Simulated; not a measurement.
Geometry optimisation, DFT PBEsol, scalar-relativistic, plane waves, PAW.

The input (input.yaml):

```yaml
crystal:
  lattice:
    - [7.596, 0.0, 0.0]
    - [-3.798, 6.578329, 0.0]
    - [0.0, 0.0, 15.644]
  atoms:
    - { symbol: Zr, position: [0.0, 0.0, 0.0639223] }
    - { symbol: Se, position: [0.1666667, 0.3333333, 0.1628739] }
    - { symbol: Se, position: [0.3333333, 0.1666667, 0.3607773] }
    - { symbol: Zr, position: [0.0, 0.5, 0.0639223] }
    - { symbol: Se, position: [0.1666667, 0.8333333, 0.1628739] }
    - { symbol: Se, position: [0.3333333, 0.6666667, 0.3607773] }
    - { symbol: Zr, position: [0.5, 0.0, 0.0639223] }
    - { symbol: Se, position: [0.6666667, 0.3333333, 0.1628739] }
    - { symbol: Se, position: [0.8333333, 0.1666667, 0.3607773] }
    - { symbol: Zr, position: [0.5, 0.5, 0.0639223] }
    - { symbol: Se, position: [0.6666667, 0.8333333, 0.1628739] }
    - { symbol: Se, position: [0.8333333, 0.6666667, 0.3607773] }
    - { symbol: O, position: [0.6074719, 0.4316837, 0.4157504], spin: 1.0 }
    - { symbol: O, position: [0.7765592, 0.4226587, 0.4189466] }
magnetization:
  spin_polarized: true
basis:
  ecutwfc: 420.0
kpoints:
  mp_grid: { grid: [2, 2, 1] }
hamiltonian:
  xc: pbesol
scf:
  occupations: { method: fermi_dirac, width: 0.05 }
  lower_state_search: "off"
relax:
  f_tol: 0.03
  max_steps: 60
  adjacent_minimum: "off"
  constraints: [{ sites: [0, 3, 6, 9] }]
```

Command:

```bash
$ dft run input.yaml --threads 4 --pin off --max-ram 10240MiB --backend cpu --events-out ev --progress --plain --runs-dir out
```

Problem. Where does it end, and by what steps?

Solution. The forces met the threshold. Limits of this set-up: coarse k mesh, thin slab, slab without dipole correction, no dispersion correction for a molecule that may bind weakly, a typed lattice constant that wasn't relaxed here. After 26 steps the energy has fallen by 6.873 eV; Se3 moved furthest, 2.09 Å. Parted: Se12–O13 (1.95 → 2.73 Å). Joined: Se3–Se6 (3.80 → 2.57 Å), Se3–Se9 (3.80 → 2.22 Å), Se6–Se12 (3.80 → 2.25 Å).

```
step  energy less start (eV)  largest force component (eV/Å)  accepted
   0                  0.0000                           4.708       yes
   1                 -0.8204                           2.817       yes
   2                 -1.2662                           1.289       yes
   3                 -1.8182                           1.615       yes
   4                 -2.6571                           2.277       yes
   5                 -3.5807                           1.731       yes
   6                 -4.3028                           2.161       yes
   7                 -4.9957                           1.661       yes
   8                 -5.3000                           0.918       yes
   9                 -5.5906                           0.735       yes
  10                 -5.8384                           0.776       yes
  11                 -6.0744                           0.651       yes
  12                 -6.3204                           0.551       yes
  13                 -6.5476                           0.535       yes
  14                 -6.7267                           0.674       yes
  15                 -6.7972                           0.194       yes
  16                 -6.8143                           0.317       yes
  17                 -6.8390                           0.132       yes
  18                 -6.8515                           0.060       yes
  19                 -6.8581                           0.072       yes
  20                 -6.8629                           0.077       yes
  21                 -6.8670                           0.091       yes
  22                 -6.8675                           0.145       yes
  23                 -6.8712                           0.099       yes
  24                 -6.8720                           0.090       yes
  25                 -6.8724                           0.049       yes
  26                 -6.8725                           0.030       yes
```

```xyz
14
Lattice="7.5960 0.0000 0.0000 -3.7980 6.5783 0.0000 0.0000 0.0000 15.6440" Properties=species:S:1:pos:R:3
Zr 0.000 0.000 1.000
Se 0.001 2.190 2.300
Se 3.877 0.416 5.549
Zr -1.899 3.289 1.000
Se -1.900 5.486 2.317
Se -0.014 4.424 5.494
Zr 3.798 0.000 1.000
Se 3.797 2.187 2.298
Se 6.079 0.290 5.259
Zr 1.899 3.289 1.000
Se 1.899 5.491 2.315
Se 5.472 3.766 5.081
O 3.760 2.283 6.596
O 4.898 2.950 6.781
```

Whether the end is a true minimum wasn't checked by a vibrational analysis.

Time of the run: 14 min on 4 threads of Intel(R) Xeon(R) Platinum 8375C CPU @ 2.90GHz (Ice Lake), on a shared host, peak memory 2.5 GiB.
